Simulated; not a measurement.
# Ti3As: one candidate structure

Aim: relax Ti3As from this start, TiAl3 (D0_22) type (I4/mmm, No. 139), and see where it ends.

Method: DFT PBE, scalar-relativistic, plane waves, PAW.

## Step 1: The system as given

It takes space group I4/mmm (No. 139, tetragonal). The conventional cell has a = 3.846 Å, b = 3.846 Å, c = 8.590 Å, α = 90.00°, β = 90.00°, γ = 90.00°. Ti (site symmetry 4/mmm) has 4 As at 2.72 Å and 8 Ti at 2.88 Å as nearest neighbours. Ti (site symmetry -4m2) is surrounded by 8 Ti at 2.72 to 2.88 Å and 4 As at 2.88 Å. As (site symmetry 4/mmm) has 12 Ti at 2.72 to 2.88 Å as nearest neighbours.

Structure file:

```
Ti As
1.0
    -1.92279    1.92279    4.29507
     1.92279   -1.92279    4.29507
     1.92279    1.92279   -4.29507
Ti As
3 1
Direct
  0.50000 0.50000 0.00000
  0.25000 0.75000 0.50000
  0.75000 0.25000 0.50000
  0.00000 0.00000 0.00000
```

## Step 2: Probe: one point at the start

input.yaml reads:

```yaml
crystal:
  lattice:
    - [-1.9227944916, 1.9227944916, 4.2950734099]
    - [1.9227944916, -1.9227944916, 4.2950734099]
    - [1.9227944916, 1.9227944916, -4.2950734099]
  atoms:
    - { symbol: Ti, position: [0.5, 0.5, 0.0] }
    - { symbol: Ti, position: [0.25, 0.75, 0.5] }
    - { symbol: Ti, position: [0.75, 0.25, 0.5] }
    - { symbol: As, position: [0.0, 0.0, 0.0] }
basis:
  ecutwfc: 420
kpoints:
  mp_grid: { grid: [6, 6, 6] }
hamiltonian:
  xc: pbe
scf:
  occupations: { method: gaussian, width: 0.1 }
  lower_state_search: "off"
output:
  forces: true
  stress: true
  eigenvalues: true
```

The run is started by

```sh
$ dft run input.yaml --threads 1 --pin off --max-ram 2560MiB --backend cpu --events-out ev --progress --plain --runs-dir out
```

Log, shortened:

```text
[...]
SCF converged after 7 iterations
Free energy (F): -12356.894096 eV
[...]
E sigma→0 (E₀):  -12356.878989 eV
Entropy (-TS):   -0.030213 eV (-7.553 meV/atom)
Fermi energy:    15.252665 eV
[...]
--- Forces (eV/Å), atoms counted from 1 ---
  atom   1  Ti     0.00000000     0.00000000    -0.00000000
  atom   2  Ti     0.00000000    -0.00000000    -0.00000000
  atom   3  Ti    -0.00000000     0.00000000     0.00000000
  atom   4  As     0.00000000     0.00000000     0.00000000
[...]
--- Stress (GPa, compression-positive) ---
        2.324270       0.000000      -0.000000
        0.000000       2.324270       0.000000
       -0.000000       0.000000       0.935395
  P = ⅓ Tr σ = 1.8613 GPa (18.613 kbar)
--- Band table (eV; the first three rows and the last of 30) ---
[...]
```

It took 4.8 s on 1 thread of Intel Xeon Platinum 8259CL at 2.50GHz (Skylake/Cascade Lake), shared host; peak memory 0.44 GiB.

Read-out: pressure 1.9 GPa, largest force 0.00 eV/Å, gap on this mesh none (metal). By this gap the next run takes a mesh of 16×16×16.

## Step 3: Full relaxation

input.yaml: that of step 2 with these lines changed.

```diff
@@ -13,3 +13,3 @@
 kpoints:
-  mp_grid: { grid: [6, 6, 6] }
+  mp_grid: { grid: [16, 16, 16] }
 hamiltonian:
@@ -18,3 +18,2 @@
   occupations: { method: gaussian, width: 0.1 }
-  lower_state_search: "off"
 output:
@@ -23 +22,10 @@
   eigenvalues: true
+  write_density: true
+  write_potential: true
+  elf: true
+  volumetric_format: npy
+relax:
+  adjacent_minimum: "off"
+  f_tol: 0.01
+  max_steps: 80
+  cell: { stress_tol: 0.05 }
```

The run is started by

```sh
$ dft run input.yaml --threads 1 --pin off --max-ram 2560MiB --backend cpu --events-out ev --progress --plain --runs-dir out
```

Log:

```text
Warning: RAYON_NUM_THREADS=1 ignored (pool sized by the plan → 1); use --threads N
Engine: dft, x86_64-unknown-linux-gnu
Pseudopotentials: kind: paw
Pseudopotential: Ti, paw, valence charge 12, recommended cutoff 420 eV (normal), Ti.paw
Pseudopotential: As, paw, valence charge 15, recommended cutoff 420 eV (normal), As.paw
Functional definition: PBE
  parameter kappa = 0.804
  parameter beta = 0.06672455060314922
  exchange = pbe_x(kappa = kappa, mu = beta*pi^2/3)
  correlation = pbe_c(beta = beta)
Crystal: 4 atoms, lattice volume = 63.518 Å³
Basis set: ecut = 420 eV, 1299 PW (Γ), exchange–correlation on 72×72×72 points (8 copies of the dense FFT grid, shifted against one another)
Bands: 31, of which v1, the nominal top of the filled ones, is band 26 counted from 1 (25 counted from 0)
Symmetry: 16 space group operations
Space group: I4/mmm (ITA 139), of the structure as read, at distance tolerance 4.0e-5 Å
k-points: 349 of 4096
Non-local potential: Ti, projectors of the file, l = 0: 3, l = 1: 2, l = 2: 3, l = 3: 1
Non-local potential: As, projectors of the file, l = 0: 2, l = 1: 2, l = 2: 3, l = 3: 1
PAW form: soft (Blöchl's): semilocal exchange-correlation on the pseudo side does not see the compensation charge
PAW one-centre angular grid: Ti, 590 points (default); XC on 64 Gauss nodes
PAW one-centre angular grid: As, 590 points (default); XC on 64 Gauss nodes
Initial density: superposition of atomic densities (neutral atoms: chi_scale 0, normalization atom), corrected by the library's trained network
Initial wavefunctions: pseudopotential atomic-orbital guess
Functional: x = pbe(κ = 0.804, μ = 0.2195149727645171), c = pbe(β = 0.06672455060314922)
SCF iter   1: F=—  HF=-12356.896680 eV  |F-HF|=—  |Δ(HF+E_count)|=         —  Δρ=5.83e-3  dr2=1.68e-2  ethr=1.77e-3  ⟨swp⟩=4.6  Hψ=40279  notcnv=0
preconditioner: auto → Kerker (q_TF=auto, 2.630 Å⁻¹)  [metal: Δε(μ)=0.001 eV  Ē_g=4.683 eV  σ=0.100 eV  W_gap=0.01  n_scr=14 (ndim 8)  ℏωp=19.2 eV  f_vac=0.000  D(μ)=6.12/eV (n_scr^D=76)]
SCF iter   2: F=—  HF=-12356.894386 eV  |F-HF|=—  |Δ(HF+E_count)|=   2.29e-3  Δρ=2.74e-3  dr2=3.33e-3  ethr=3.29e-5  ⟨swp⟩=1.0  Hψ=13630  notcnv=0
SCF iter   3: F=—  HF=-12356.894392 eV  |F-HF|=—  |Δ(HF+E_count)|=   6.34e-6  Δρ=6.26e-4  dr2=1.65e-4  ethr=6.52e-6  ⟨swp⟩=2.1  Hψ=12737  notcnv=0
SCF iter   4: F=—  HF=-12356.894437 eV  |F-HF|=—  |Δ(HF+E_count)|=   4.50e-5  Δρ=1.70e-4  dr2=1.80e-5  ethr=3.23e-7  ⟨swp⟩=2.0  Hψ=17793  notcnv=0
SCF iter   5: F=—  HF=-12356.894420 eV  |F-HF|=—  |Δ(HF+E_count)|=   1.71e-5  Δρ=5.23e-5  dr2=1.38e-6  ethr=3.52e-8  ⟨swp⟩=2.0  Hψ=18223  notcnv=0
SCF iter   6: F=—  HF=-12356.894420 eV  |F-HF|=—  |Δ(HF+E_count)|=   1.73e-7  Δρ=1.49e-5  dr2=1.46e-7  ethr=2.70e-9  ⟨swp⟩=3.0  Hψ=19371  notcnv=0
SCF iter   7: F=-12356.894420 eV  HF=-12356.894420 eV  |F-HF|=3.43e-9  |Δ(HF+E_count)|=   2.37e-8  Δρ=4.78e-6  dr2=9.77e-9  ethr=1.96e-10  ⟨swp⟩=7.8  Hψ=61831  notcnv=0
SCF 1 converged in 7 iterations: F = -12356.894420 eV  dr2 = 9.77e-9
relax step   1: F+E_penalty+E_count = -12356.89442045 eV  Δ(F+E_penalty+E_count) = +0.000e0 eV  max|allowed force component| = 1.171e-17 eV/Å  Δτ_max = 0.0000 Å  P = +1.819 GPa  Ω = 63.518 Å³  (7 SCF iters, dr2 threshold 1.00e-7 eV, accepted)
Crystal: 4 atoms, lattice volume = 64.980 Å³
Basis set: ecut = 420 eV, 1315 PW (Γ), exchange–correlation on 72×72×72 points (8 copies of the dense FFT grid, shifted against one another)
Initial density: handed on by an earlier stage of this run
Initial wavefunctions: those handed on with the density
iter 1 solved again at ethr=1.17e-5 eV; its pass at ethr=3.10e-3 eV (dr2=5.97e-3 eV) is discarded
SCF iter   1: F=—  HF=-12356.899902 eV  |F-HF|=—  |Δ(HF+E_count)|=         —  Δρ=1.90e-3  dr2=5.92e-3  ethr=1.17e-5  ⟨swp⟩=2.0  Hψ=57762  notcnv=0
preconditioner: auto → Kerker (q_TF=auto, 2.620 Å⁻¹)  [metal: Δε(μ)=0.000 eV  Ē_g=4.609 eV  σ=0.100 eV  W_gap=0.00  n_scr=14 (ndim 8)  ℏωp=19.0 eV  f_vac=0.000  D(μ)=6.34/eV (n_scr^D=76)]
SCF iter   2: F=—  HF=-12356.899221 eV  |F-HF|=—  |Δ(HF+E_count)|=   6.82e-4  Δρ=1.02e-3  dr2=1.91e-3  ethr=1.16e-5  ⟨swp⟩=1.7  Hψ=11067  notcnv=0
SCF iter   3: F=—  HF=-12356.898794 eV  |F-HF|=—  |Δ(HF+E_count)|=   4.27e-4  Δρ=2.52e-4  dr2=8.76e-5  ethr=3.74e-6  ⟨swp⟩=2.0  Hψ=13622  notcnv=0
SCF iter   4: F=—  HF=-12356.898757 eV  |F-HF|=—  |Δ(HF+E_count)|=   3.69e-5  Δρ=1.09e-4  dr2=7.57e-6  ethr=1.72e-7  ⟨swp⟩=2.0  Hψ=18668  notcnv=0
SCF iter   5: F=—  HF=-12356.898753 eV  |F-HF|=—  |Δ(HF+E_count)|=   3.57e-6  Δρ=3.49e-5  dr2=7.80e-7  ethr=1.48e-8  ⟨swp⟩=2.0  Hψ=18418  notcnv=0
SCF iter   6: F=-12356.898753 eV  HF=-12356.898753 eV  |F-HF|=3.46e-8  |Δ(HF+E_count)|=   1.26e-7  Δρ=9.32e-6  dr2=5.88e-8  ethr=7.84e-10  ⟨swp⟩=8.8  Hψ=68170  notcnv=0
SCF 2 converged in 6 iterations: F = -12356.898753 eV  dr2 = 5.88e-8
relax step   2: F+E_penalty+E_count = -12356.89875289 eV  Δ(F+E_penalty+E_count) = -4.332e-3 eV  max|allowed force component| = 8.240e-18 eV/Å  Δτ_max = 0.0000 Å  P = -1.100 GPa  Ω = 64.980 Å³  energy of the carried Pulay correction = -2.029e-4 eV  (6 SCF iters, dr2 threshold 4.00e-7 eV, accepted)
Crystal: 4 atoms, lattice volume = 64.428 Å³
Basis set: ecut = 420 eV, 1291 PW (Γ), exchange–correlation on 72×72×72 points (8 copies of the dense FFT grid, shifted against one another)
iter 1 solved again at ethr=1.74e-6 eV; its pass at ethr=3.10e-3 eV (dr2=8.88e-4 eV) is discarded
SCF iter   1: F=—  HF=-12356.901192 eV  |F-HF|=—  |Δ(HF+E_count)|=         —  Δρ=6.99e-4  dr2=8.48e-4  ethr=1.74e-6  ⟨swp⟩=2.6  Hψ=56602  notcnv=0
preconditioner: auto → Kerker (q_TF=auto, 2.624 Å⁻¹)  [metal: Δε(μ)=0.003 eV  Ē_g=4.620 eV  σ=0.100 eV  W_gap=0.02  n_scr=14 (ndim 8)  ℏωp=19.1 eV  f_vac=0.000  D(μ)=6.34/eV (n_scr^D=76)]
SCF iter   2: F=—  HF=-12356.901078 eV  |F-HF|=—  |Δ(HF+E_count)|=   1.14e-4  Δρ=3.81e-4  dr2=2.75e-4  ethr=1.66e-6  ⟨swp⟩=2.0  Hψ=11454  notcnv=0
SCF iter   3: F=—  HF=-12356.901013 eV  |F-HF|=—  |Δ(HF+E_count)|=   6.50e-5  Δρ=1.08e-4  dr2=1.73e-5  ethr=5.40e-7  ⟨swp⟩=2.1  Hψ=16808  notcnv=0
SCF iter   4: F=—  HF=-12356.901006 eV  |F-HF|=—  |Δ(HF+E_count)|=   7.18e-6  Δρ=4.53e-5  dr2=1.21e-6  ethr=3.38e-8  ⟨swp⟩=2.0  Hψ=18609  notcnv=0
iter 5 did not close the SCF: its close was put off for the readings that it lacked (scf_convergence_deferred on its scf_iter line)
SCF iter   5: F=-12356.901005 eV  HF=-12356.901005 eV  |F-HF|=4.72e-8  |Δ(HF+E_count)|=   3.96e-7  Δρ=1.38e-5  dr2=1.18e-7  ethr=2.38e-9  ⟨swp⟩=2.0  Hψ=18600  notcnv=0
SCF iter   6: F=-12356.901005 eV  HF=-12356.901005 eV  |F-HF|=6.16e-9  |Δ(HF+E_count)|=   1.83e-8  Δρ=3.87e-6  dr2=1.02e-8  ethr=2.31e-10  ⟨swp⟩=5.0  Hψ=61390  notcnv=0
SCF 3 converged in 6 iterations: F = -12356.901005 eV  dr2 = 1.02e-8
relax step   3: F+E_penalty+E_count = -12356.90100544 eV  Δ(F+E_penalty+E_count) = -2.253e-3 eV  max|allowed force component| = 6.072e-18 eV/Å  Δτ_max = 0.0000 Å  P = -0.057 GPa  Ω = 64.428 Å³  energy of the carried Pulay correction = -1.278e-4 eV  (6 SCF iters, dr2 threshold 4.00e-7 eV, accepted)
Crystal: 4 atoms, lattice volume = 64.392 Å³
iter 1 solved again at ethr=1.39e-8 eV; its pass at ethr=3.10e-3 eV (dr2=7.10e-6 eV) is discarded
SCF iter   1: F=—  HF=-12356.901047 eV  |F-HF|=—  |Δ(HF+E_count)|=         —  Δρ=9.13e-5  dr2=7.05e-6  ethr=1.39e-8  ⟨swp⟩=2.1  Hψ=56656  notcnv=0
preconditioner: auto → Kerker (q_TF=auto, 2.624 Å⁻¹)  [metal: Δε(μ)=0.000 eV  Ē_g=4.628 eV  σ=0.100 eV  W_gap=0.00  n_scr=14 (ndim 8)  ℏωp=19.1 eV  f_vac=0.000  D(μ)=6.32/eV (n_scr^D=76)]
SCF iter   2: F=—  HF=-12356.901050 eV  |F-HF|=—  |Δ(HF+E_count)|=   2.66e-6  Δρ=5.24e-5  dr2=2.31e-6  ethr=1.38e-8  ⟨swp⟩=2.0  Hψ=11759  notcnv=0
SCF iter   3: F=—  HF=-12356.901050 eV  |F-HF|=—  |Δ(HF+E_count)|=   3.44e-7  Δρ=1.23e-5  dr2=1.68e-7  ethr=4.52e-9  ⟨swp⟩=2.0  Hψ=17871  notcnv=0
iter 4 did not close the SCF: its close was put off for the readings that it lacked (scf_convergence_deferred on its scf_iter line)
SCF iter   4: F=-12356.901050 eV  HF=-12356.901050 eV  |F-HF|=5.62e-9  |Δ(HF+E_count)|=   6.38e-8  Δρ=4.65e-6  dr2=1.22e-8  ethr=3.29e-10  ⟨swp⟩=2.0  Hψ=18568  notcnv=0
iter 5 did not close the SCF: its close was put off for the readings that it lacked (scf_convergence_deferred on its scf_iter line)
SCF iter   5: F=-12356.901050 eV  HF=-12356.901050 eV  |F-HF|=5.28e-10  |Δ(HF+E_count)|=   2.40e-9  Δρ=1.41e-6  dr2=1.25e-9  ethr=2.40e-11  ⟨swp⟩=2.2  Hψ=18408  notcnv=0
SCF iter   6: F=-12356.901050 eV  HF=-12356.901050 eV  |F-HF|=5.64e-11  |Δ(HF+E_count)|=  1.69e-10  Δρ=3.78e-7  dr2=9.88e-11  ethr=2.44e-12  ⟨swp⟩=4.0  Hψ=54710  notcnv=0
SCF 4 converged in 6 iterations: F = -12356.901050 eV  dr2 = 9.88e-11
relax step   4: F+E_penalty+E_count = -12356.90104952 eV  Δ(F+E_penalty+E_count) = -4.408e-5 eV  max|allowed force component| = 3.469e-18 eV/Å  Δτ_max = 0.0000 Å  P = +0.008 GPa  Ω = 64.392 Å³  energy of the carried Pulay correction = -1.231e-4 eV  (6 SCF iters, dr2 threshold 7.11e-8 eV, accepted)
Initial wavefunctions: pseudopotential atomic-orbital guess (no wavefunctions were taken with the density)
iter 1 solved again at ethr=2.60e-8 eV; its pass at ethr=3.10e-3 eV (dr2=1.33e-5 eV) is discarded
SCF iter   1: F=—  HF=-12356.901133 eV  |F-HF|=—  |Δ(HF+E_count)|=         —  Δρ=1.25e-4  dr2=2.23e-7  ethr=2.60e-8  ⟨swp⟩=3.1  Hψ=64678  notcnv=0
preconditioner: auto → Kerker (q_TF=auto, 2.624 Å⁻¹)  [metal: Δε(μ)=0.002 eV  Ē_g=4.629 eV  σ=0.100 eV  W_gap=0.01  n_scr=14 (ndim 8)  ℏωp=19.1 eV  f_vac=0.000  D(μ)=6.32/eV (n_scr^D=76)]
SCF iter   2: F=—  HF=-12356.901156 eV  |F-HF|=—  |Δ(HF+E_count)|=   2.37e-5  Δρ=6.35e-5  dr2=6.00e-8  ethr=4.37e-10  ⟨swp⟩=2.1  Hψ=15013  notcnv=0
SCF iter   3: F=—  HF=-12356.901164 eV  |F-HF|=—  |Δ(HF+E_count)|=   7.17e-6  Δρ=5.23e-6  dr2=5.58e-10  ethr=1.18e-10  ⟨swp⟩=1.0  Hψ=10819  notcnv=0
SCF iter   4: F=—  HF=-12356.901164 eV  |F-HF|=—  |Δ(HF+E_count)|=   4.66e-8  Δρ=5.58e-7  dr2=9.58e-11  ethr=1.09e-12  ⟨swp⟩=2.0  Hψ=18556  notcnv=0
iter 5 did not close the SCF: its close was put off for the readings that it lacked (scf_convergence_deferred on its scf_iter line)
SCF iter   5: F=-12356.901164 eV  HF=-12356.901164 eV  |F-HF|=1.27e-11  |Δ(HF+E_count)|=  9.09e-11  Δρ=1.91e-7  dr2=1.21e-11  ethr=1.00e-12  ⟨swp⟩=1.0  Hψ=10819  notcnv=0
iter 6 did not close the SCF: its close was put off for the readings that it lacked (scf_convergence_deferred on its scf_iter line)
SCF iter   6: F=-12356.901164 eV  HF=-12356.901164 eV  |F-HF|=1.82e-12  |Δ(HF+E_count)|=  1.27e-11  Δρ=1.76e-8  dr2=1.91e-13  ethr=1.00e-12  ⟨swp⟩=1.0  Hψ=10819  notcnv=0
iter 7 did not close the SCF: its close was put off for the readings that it lacked (scf_convergence_deferred on its scf_iter line)
SCF iter   7: F=-12356.901164 eV  HF=-12356.901164 eV  |F-HF|=0.00e0  |Δ(HF+E_count)|=  1.82e-12  Δρ=4.00e-9  dr2=1.96e-14  ethr=1.00e-12  ⟨swp⟩=1.0  Hψ=10819  notcnv=0
iter 8 did not close the SCF: its close was put off for the readings that it lacked (scf_convergence_deferred on its scf_iter line)
SCF iter   8: F=-12356.901164 eV  HF=-12356.901164 eV  |F-HF|=0.00e0  |Δ(HF+E_count)|=    0.00e0  Δρ=1.28e-9  dr2=1.69e-15  ethr=1.00e-12  ⟨swp⟩=1.0  Hψ=10819  notcnv=0
SCF iter   9: F=-12356.901164 eV  HF=-12356.901164 eV  |F-HF|=0.00e0  |Δ(HF+E_count)|=    0.00e0  Δρ=2.68e-10  dr2=5.21e-17  ethr=1.00e-12  ⟨swp⟩=2.0  Hψ=25523  notcnv=0
SCF 5 converged in 9 iterations: F = -12356.901164 eV  dr2 = 5.21e-17
relax step   5: F+E_penalty+E_count = -12356.90116359 eV  Δ(F+E_penalty+E_count) = -1.141e-4 eV  max|allowed force component| = 8.240e-18 eV/Å  Δτ_max = 0.0000 Å  P = +0.006 GPa  Ω = 64.392 Å³  stress off target by 1.76e-2 GPa  SCF on the basis re-selected at this cell (its energy is not comparable with the rows above)  (9 SCF iters)
basis re-selected at this cell: Δ(F+E_penalty+E_count) = -1.141e-4 eV, ΔP = -0.002 GPa vs the last step (what re-selecting the basis moved, of the pressure what is left beyond the Pulay correction that the steps carried, after the strain that the cell walked since its last selection, with what the two solves' SCF thresholds leave and, on support functions, any second-order correction that the steps lacked; it is no measure of the basis error at this ecutwfc). This SCF's stress stands 1.76e-2 GPa from its target on what of the cell is left free (relax.cell.stress_tol is 5.00e-2 GPa) and its largest allowed force component is 8.24e-18 eV/Å (relax.f_tol is 1.00e-2 eV/Å): within both
SCF converged after 9 iterations
Free energy (F): -12356.901164 eV
Harris-Foulkes:  -12356.901164 eV  (|F-HF|=0.00e0)
Internal energy: -12356.869572 eV  (E = F + TS)
E sigma→0 (E₀):  -12356.885368 eV
Entropy (-TS):   -0.031592 eV (-7.898 meV/atom)
Fermi energy:    15.019288 eV
--- Per-component energies (eV) ---
  E_band       = -588.067684
  E_kinetic    = 926.662458
  E_local      = -3670.463180  (includes V_loc(G=0)·N_el)
  E_nonlocal   = -642.993305
  E_hartree    = 1766.614686
  E_xc         = -373.901822
  E_vxc        = -448.409453  (∫ρ·V_xc dr)
  E_paw        = -4981.414901  (= ΣΔE_a)
  E_vpaw       = -286.093965  (= ΣTr[D̂ρ^β])
  E_aug_tail   = 0.000390  (compensation charges beyond the density's cutoff)
  E_ewald      = -5381.373898
  E_smearing   = -0.031592  (= −TS)
  E_closure    = 0.000000  (closes the sum)
  Σ components = -12356.901164   (vs F -12356.901164, Δ=0.00e0)
--- Forces (eV/Å), atoms counted from 1 ---
  atom   1  Ti     0.00000000     0.00000000    -0.00000000
  atom   2  Ti     0.00000000    -0.00000000     0.00000000
  atom   3  Ti     0.00000000     0.00000000     0.00000000
  atom   4  As     0.00000000     0.00000000     0.00000000
  max |Σ_I F_I| component: 3.47e-18 eV/Å
--- Stress (GPa, compression-positive) ---
        0.017628       0.000000      -0.000000
        0.000000       0.017628      -0.000000
        0.000000      -0.000000      -0.015893
  P = ⅓ Tr σ = 0.0065 GPa (0.065 kbar)
--- Band table (eV; the first three rows and the last of 349) ---
  k-point 0: bands = ["-41.7817", "-41.6530", "-41.5683", "-21.0420", "-21.0376", "-21.0376", "-21.0359", "-21.0284", "-18.2804", "-18.1459", "-18.1459", "-18.1420", "-18.1420", "-17.9994", "-17.6163", "-17.6100", "-17.6100", "2.4967", "11.0299", "11.6605", "11.9917", "11.9917", "13.6001", "13.8967", "14.0434", "15.1858", "15.1858", "15.4957", "16.1388", "16.7841", "17.3857"]
  k-point 1: bands = ["-41.7787", "-41.6529", "-41.5713", "-21.0421", "-21.0377", "-21.0376", "-21.0363", "-21.0282", "-18.2762", "-18.1535", "-18.1495", "-18.1422", "-18.1245", "-17.9910", "-17.6343", "-17.6173", "-17.6083", "2.5508", "11.0381", "11.5470", "11.8896", "11.9029", "13.6798", "14.0219", "14.0377", "15.0819", "15.2095", "15.6715", "16.1314", "16.7935", "17.2840"]
  k-point 2: bands = ["-41.7702", "-41.6525", "-41.5799", "-21.0425", "-21.0379", "-21.0374", "-21.0372", "-21.0278", "-18.2659", "-18.1813", "-18.1577", "-18.1430", "-18.0633", "-17.9717", "-17.7033", "-17.6207", "-17.6034", "2.7037", "10.9656", "11.0600", "11.6980", "12.0784", "13.8425", "14.0516", "14.3346", "14.7997", "15.2276", "16.0069", "16.1050", "16.8070", "17.0708"]
  k-point 348: bands = ["-41.7282", "-41.7070", "-41.5685", "-21.0422", "-21.0367", "-21.0367", "-21.0359", "-21.0270", "-18.2752", "-18.2752", "-18.1542", "-18.0025", "-18.0025", "-17.9952", "-17.7593", "-17.6199", "-17.6199", "2.9484", "9.0041", "12.2127", "12.7877", "13.0393", "13.0393", "13.4768", "13.4768", "13.9951", "14.6021", "15.5536", "16.6549", "17.2396", "17.2396"]
--- Relaxed structure (4 steps of the walk, 4 accepted, 1 SCFs on fresh bases) ---
  F+E_penalty+E_count = -12356.90116359 eV   max|allowed force component| = 8.240e-18 eV/Å   (the final SCF, on the basis selected at the relaxed cell)
  cell:  # Å, volume = 64.3916 Å³
    - [-1.9383668591636574, 1.9383668591636574, 4.284474491127466]
    - [1.9383668591636574, -1.9383668591636574, 4.284474491127466]
    - [1.9383668591636574, 1.9383668591636574, -4.284474491127466]
  atoms:
    - { symbol: Ti, position: [0.5000000000000001, 0.5000000000000001, 1.065007559485508e-33] }
    - { symbol: Ti, position: [0.25, 0.7500000000000002, 0.5000000000000001] }
    - { symbol: Ti, position: [0.7500000000000002, 0.25, 0.5000000000000001] }
    - { symbol: As, position: [-4.3443870893595457e-35, -1.050747844575765e-33, -1.093381609809603e-33] }
```

It took 4.2 min on 1 thread of Intel Xeon Platinum 8259CL at 2.50GHz (Skylake/Cascade Lake), shared host; peak memory 0.85 GiB.

The steps of the relaxation:

```csv
step,E - E(step 1) (eV/cell),largest force component (eV/Å),pressure (GPa),volume (Å³)
1,0.0000,0.0000,1.82,63.52
2,-0.0043,0.0000,-1.10,64.98
3,-0.0066,0.0000,-0.06,64.43
4,-0.0066,0.0000,0.01,64.39
5,-0.0067,0.0000,0.01,64.39
```

Step 1 is the start. Step 5 repeats the geometry before it on a plane-wave basis chosen anew for that cell, so its energy need not be comparable with the rows above.

Lengths and angles in the start's conventional setting:

|  | before | after | change |
| --- | --- | --- | --- |
| a (Å) | 3.846 | 3.877 | +0.8 % |
| b (Å) | 3.846 | 3.877 | +0.8 % |
| c (Å) | 8.590 | 8.569 | -0.2 % |
| volume (Å³/atom) | 15.88 | 16.10 | +1.4 % |
| shortest distance (Å) | 2.719 | 2.741 | +0.8 % |
| space group (0.01 Å) | I4/mmm | I4/mmm | same |

Forces and stress were held to the start's 16 operations: a distortion of lower symmetry was not tested.

Axes a, b and c in the maps are those of this run's conventional cell (a, b, c = 3.877, 3.877, 8.569 Å).

Density in a lattice plane of the grid's cell (edges 3.88 and 8.57 Å, at 0.000 of the third edge), which holds Ti and As.

Values in e/Å³, 12 rows by 6 columns:
```
 1.85  0.57  0.21  0.14  0.21  0.57
 0.21  0.19  0.46  2.04  0.46  0.19
 0.17  0.19  2.92 10.29  2.92  0.19
 0.21  0.22  0.49  2.04  0.49  0.22
 2.01  0.53  0.16  0.14  0.16  0.53
10.23  2.93  0.16  0.13  0.16  2.93
 2.01  0.53  0.16  0.14  0.16  0.53
 0.21  0.22  0.49  2.04  0.49  0.22
 0.17  0.19  2.92 10.29  2.92  0.19
 0.21  0.19  0.46  2.04  0.46  0.19
 1.85  0.57  0.21  0.14  0.21  0.57
33.97  2.72  0.27  0.13  0.27  2.72
```
Columns run along the first of these edges and rows up along the second, over one cell in 6 and 12 even steps from the bottom left corner. Atoms in the plane (fractional): Ti at (0.00, 0.50), Ti at (0.50, 0.25), Ti at (0.50, 0.75), As at (0.00, 0.00).

ELF in the same plane.

Ten even steps from '0' (0.00) to '9' (0.67):
```
3699535996
8996212699
7741242147
5413979314
8615606516
9943878349
4552342255
3323212323
6941333149
0760343067
6941333149
3323212323
4552243255
9943878349
8615606516
5413979314
7741242147
8996212699
3699535996
4399646993
```
Columns run along the first of these edges and rows up along the second, over one cell in 10 and 20 even steps from the bottom left corner. Atoms in the plane (fractional): Ti at (0.00, 0.50), Ti at (0.50, 0.25), Ti at (0.50, 0.75), As at (0.00, 0.00).

Both are smooth fields of the valence electrons: close to the nuclei they are not physical.

Maxima of ELF outside the ion cores: 0.69 between the atoms, 1.8 Å from Ti; 0.65 beside As, off the lines to its neighbours, 1.1 Å from As.

(Part 1 of 2 ends here.)
